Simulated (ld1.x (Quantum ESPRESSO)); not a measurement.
# Pb: generating and testing a TM potential

Task: generate the file, and judge it by its errors in other configurations, its logarithmic derivatives, its ghosts and its cutoff.

Program: ld1.x (Quantum ESPRESSO) 7.5. Reference atom: LDA (PZ), fully relativistic, spherical and spin-unpolarised. All values are calculated.

## 1. Starting point

Typed settings, in words:

* element: lead (Pb, Z = 82)
* type: norm-conserving Troullier–Martins (Kleinman–Bylander form)
* frozen core: [Xe] 4f14
* valence charge: 14
* reference configuration: 5d10 6s2 6p2
* partial waves: 6s (bound): rc 1.70 bohr; 6p (bound): rc 2.20 bohr; 5d (bound): rc 1.70 bohr
* local potential: all-electron potential smoothed inside 1.30 bohr (lloc = -1)
* core correction: not asked for

An earlier all-electron run gives the scale for the radii.

All-electron outer shells of the reference configuration (LDA (PZ), scalar-relativistic, ld1.x):

```tsv
shell	level (eV)	outermost node (bohr)	outermost maximum (bohr)
4f	-133.26	–	0.35
5p	-85.96	0.49	0.88
5d	-21.29	0.52	1.07
6s	-12.32	1.01	1.95
6p	-3.71	1.18	2.63
```

## 2. The generation run

The input, Pb.in:

```
 &input
   title='Pb', zed=82., rel=2, dft='PZ', iswitch=3,
   config='[Xe] 4f14 5d10 6s2 6p2', rel_dist='average',
   nld=5, rlderiv=2.40, eminld=-4.0, emaxld=5.0, deld=0.02
 /
 &inputp
   pseudotype=2, tm=.true., lloc=-1, rcloc=1.30,
   nlcc=.false.,
   file_pseudopw='Pb.UPF', file_wfcaegen='ae.wfc', file_wfcncgen='nc.wfc', file_beta='beta', file_chi='chi'
 /
3
6S  1  0   2.00   0.00  1.70  1.70  0.0
6P  2  1   2.00   0.00  2.20  2.20  0.0
5D  3  2  10.00   0.00  1.70  1.70  0.0
 &test
   configts(1)='5d10 6s2 6p2'
 /
```

Started as:

```bash
ld1.x < Pb.in > Pb.out
```

What the program wrote to Pb.out (without the banner and most projector matrices):

```text
     Program LD1 v.7.5
     --------------------------- All-electron run ----------------------------

     Pb
     dirac relativistic calculation

     atomic number is 82.00
     dft =PZ   lsd =0 sic =0 latt =0  beta=0.20 tr2=1.0E-14
     Exchange-correlation= PZ
                           (   1   1   0   0   0   0   0)
     mesh =1281 r(mesh) =  98.81810 a.u. xmin = -7.00 dx = 0.01250
     1 Ry =  13.60569312 eV, c = 137.03599908

     n l j   nl                  e(Ry)          e(Ha)          e(eV)
     Spin orbit split results
     1 0 0.5 1S 1( 2.00)     -6461.4495     -3230.7248    -87912.4993
     2 0 0.5 2S 1( 2.00)     -1154.7874      -577.3937    -15711.6835
     2 1 0.5 2P 1( 2.00)     -1109.1849      -554.5924    -15091.2288
     2 1 1.5 2P 1( 4.00)      -948.3963      -474.1982    -12903.5893
     3 0 0.5 3S 1( 2.00)      -277.1405      -138.5703     -3770.6890
     3 1 0.5 3P 1( 2.00)      -256.5387      -128.2694     -3490.3873
     3 1 1.5 3P 1( 4.00)      -220.6708      -110.3354     -3002.3798
     4 0 0.5 4S 1( 2.00)       -62.6801       -31.3400      -852.8060
     4 1 0.5 4P 1( 2.00)       -53.7699       -26.8850      -731.5770
     4 1 1.5 4P 1( 4.00)       -44.9710       -22.4855      -611.8621
     3 2 1.5 3D 1( 4.00)      -186.7317       -93.3658     -2540.6142
     3 2 2.5 3D 1( 6.00)      -179.0946       -89.5473     -2436.7056
     5 0 0.5 5S 1( 2.00)       -10.5791        -5.2896      -143.9362
     5 1 0.5 5P 1( 2.00)        -7.5275        -3.7638      -102.4173
     5 1 1.5 5P 1( 4.00)        -5.8673        -2.9337       -79.8289
     4 2 1.5 4D 1( 4.00)       -30.4396       -15.2198      -414.1518
     4 2 2.5 4D 1( 6.00)       -28.7976       -14.3988      -391.8116
     4 3 2.5 4F 1( 6.00)        -9.9636        -4.9818      -135.5617
     4 3 3.5 4F 1( 8.00)        -9.5935        -4.7968      -130.5263
     5 2 1.5 5D 1( 4.00)        -1.6734        -0.8367       -22.7681
     5 2 2.5 5D 1( 6.00)        -1.4822        -0.7411       -20.1669
     6 0 0.5 6S 1( 2.00)        -0.9016        -0.4508       -12.2671
     6 1 0.5 6P 1( 0.67)        -0.3547        -0.1773        -4.8254
     6 1 1.5 6P 1( 1.33)        -0.2440        -0.1220        -3.3202
     Averaged results
     1 0     1S 1( 2.00)     -6461.4495     -3230.7248    -87912.4993
     2 0     2S 1( 2.00)     -1154.7874      -577.3937    -15711.6835
     2 1     2P 1( 6.00)     -1001.9925      -500.9963    -13632.8025
     3 0     3S 1( 2.00)      -277.1405      -138.5703     -3770.6890
     3 1     3P 1( 6.00)      -232.6268      -116.3134     -3165.0490
     4 0     4S 1( 2.00)       -62.6801       -31.3400      -852.8060
     4 1     4P 1( 6.00)       -47.9040       -23.9520      -651.7671
     3 2     3D 1(10.00)      -182.1494       -91.0747     -2478.2690
     5 0     5S 1( 2.00)       -10.5791        -5.2896      -143.9362
     5 1     5P 1( 6.00)        -6.4207        -3.2104       -87.3584
     4 2     4D 1(10.00)       -29.4544       -14.7272      -400.7477
     4 3     4F 1(14.00)        -9.7521        -4.8761      -132.6843
     5 2     5D 1(10.00)        -1.5587        -0.7794       -21.2073
     6 0     6S 1( 2.00)        -0.9016        -0.4508       -12.2671
     6 1     6P 1( 2.00)        -0.2809        -0.1405        -3.8219

     final scf error:  7.7E-15 reached in  23 iterations

     Etot =  -41834.583882 Ry,  -20917.291941 Ha, -569188.510230 eV

     Ekin =   48702.015561 Ry,   24351.007781 Ha,  662624.678197 eV
     Encl = -105924.358417 Ry,  -52962.179209 Ha,-1441174.314873 eV
     Eh   =   16145.470280 Ry,    8072.735140 Ha,  219670.313953 eV
     Exc  =    -757.711306 Ry,    -378.855653 Ha,  -10309.187507 eV

     normalization and overlap integrals

     s(1S/1S) =  1.000000  <r> =   0.0161  <r2> =    0.0004  r(max) =   0.0099
     s(2S/2S) =  1.000000  <r> =   0.0669  <r2> =    0.0054  r(max) =   0.0575
     s(2P/2P) =  1.000000  <r> =   0.0549  <r2> =    0.0038  r(max) =   0.0426
     s(2P/2P) =  1.000000  <r> =   0.0638  <r2> =    0.0050  r(max) =   0.0495
     s(3S/3S) =  1.000000  <r> =   0.1741  <r2> =    0.0348  r(max) =   0.1622
     s(3P/3P) =  1.000000  <r> =   0.1645  <r2> =    0.0316  r(max) =   0.1504
     s(3P/3P) =  1.000000  <r> =   0.1808  <r2> =    0.0380  r(max) =   0.1663
     s(4S/4S) =  1.000000  <r> =   0.3843  <r2> =    0.1669  r(max) =   0.3609
     s(4P/4P) =  1.000000  <r> =   0.3854  <r2> =    0.1692  r(max) =   0.3609
     s(4P/4P) =  1.000000  <r> =   0.4202  <r2> =    0.2007  r(max) =   0.3939
     s(3D/3D) =  1.000000  <r> =   0.1570  <r2> =    0.0289  r(max) =   0.1295
     s(3D/3D) =  1.000000  <r> =   0.1619  <r2> =    0.0307  r(max) =   0.1328
     s(5S/5S) =  1.000000  <r> =   0.8533  <r2> =    0.8164  r(max) =   0.7932
     s(5P/5P) =  1.000000  <r> =   0.9116  <r2> =    0.9377  r(max) =   0.8235
     s(5P/5P) =  1.000000  <r> =   1.0045  <r2> =    1.1396  r(max) =   0.9101
     s(4D/4D) =  1.000000  <r> =   0.4248  <r2> =    0.2085  r(max) =   0.3842
     s(4D/4D) =  1.000000  <r> =   0.4359  <r2> =    0.2194  r(max) =   0.3939
     s(4F/4F) =  1.000000  <r> =   0.4509  <r2> =    0.2435  r(max) =   0.3476
     s(4F/4F) =  1.000000  <r> =   0.4572  <r2> =    0.2504  r(max) =   0.3520
     s(5D/5D) =  1.000000  <r> =   1.2792  <r2> =    1.9070  r(max) =   1.0574
     s(5D/5D) =  1.000000  <r> =   1.3293  <r2> =    2.0647  r(max) =   1.0841
     s(6S/6S) =  1.000000  <r> =   2.3080  <r2> =    6.0561  r(max) =   1.9509
     s(6P/6P) =  1.000000  <r> =   2.9982  <r2> =   10.4642  r(max) =   2.3828
     s(6P/6P) =  1.000000  <r> =   3.4985  <r2> =   14.3025  r(max) =   2.7684

     ------------------------ End of All-electron run ------------------------

     --------------------- Generating NC pseudopotential ---------------------

      Generating local potential from pseudized AE potential:
      Matching radius rcloc =   1.3000

      Local pseudo, rcloc= 1.308 Estimated cut-off energy=    14.75 Ry

     Fully relativistic calculation: |psi|^2

     Wfc 6S LC norm =  0.99989970 SC norm =  0.00009712 missing  0.00000317

     Wfc 6P LC norm =  0.99994314 SC norm =  0.00005663 missing  0.00000023

     Wfc 6P LC norm =  0.99995947 SC norm =  0.00003532 missing  0.00000522

     Wfc 5D LC norm =  0.99967358 SC norm =  0.00032635 missing  0.00000007

     Wfc 5D LC norm =  0.99969622 SC norm =  0.00030270 missing  0.00000108

      Wfc   6S  rcut= 1.679  Using Troullier-Martins method

      Wfc   6P  rcut= 2.211  Using Troullier-Martins method

      Wfc   6P  rcut= 2.211  Using Troullier-Martins method

      Wfc   5D  rcut= 1.679  Using Troullier-Martins method

      Wfc   5D  rcut= 1.679  Using Troullier-Martins method

     ------------------- End of pseudopotential generation -------------------

     [... the all-electron block is printed once more ...]


     Computing logarithmic derivative in   2.39780
     Computing logarithmic derivative in   2.39780
     Computing the partial wave expansion
     R is outside the sphere for l=    0 j= 0.50
     R is outside the sphere for l=    1 j= 0.50
     R is outside the sphere for l=    1 j= 1.50
     R is outside the sphere for l=    2 j= 1.50
     R is outside the sphere for l=    2 j= 2.50

     ---------------------- Testing the pseudopotential ----------------------

     Pb
     dirac relativistic calculation

     atomic number is 82.00   valence charge is 14.00
     dft =PZ   lsd =0 sic =0 latt =0  beta=0.20 tr2=1.0E-14
     mesh =1281 r(mesh) =  98.81810 xmin = -7.00 dx = 0.01250

     n l  j  nl             e AE (Ry)       e PS (Ry)    De AE-PS (Ry)
     3 2 1.5 5D   1( 4.00)       -1.67342       -1.67342       -0.00000
     3 2 2.5 5D   1( 6.00)       -1.48224       -1.48226        0.00002
     1 0 0.5 6S   1( 2.00)       -0.90162       -0.90162       -0.00000
     2 1 0.5 6P   1( 0.67)       -0.35466       -0.35466       -0.00000
     2 1 1.5 6P   1( 1.33)       -0.24403       -0.24403        0.00000

     eps = 4.1E-15  iter = 12

     Etot =  -41834.583882 Ry,  -20917.291941 Ha, -569188.510230 eV
     Etotps =  -119.720015 Ry,     -59.860007 Ha,   -1628.873784 eV

     Ekin =      71.414299 Ry,      35.707150 Ha,     971.641039 eV
     Encl =    -294.332165 Ry,    -147.166083 Ha,   -4004.593113 eV
     Ehrt =     106.192421 Ry,      53.096210 Ha,    1444.821486 eV
     Ecxc =     -14.258139 Ry,      -7.129070 Ha,    -193.991868 eV
     Epseu=      11.263570 Ry,       5.631785 Ha,     153.248672 eV

     ---------------------- End of pseudopotential test ----------------------
```

Wall time 2.5 s (1 thread, shared host). (Generation and the later configuration tests together.)

(Continued in part 2 of 2.)
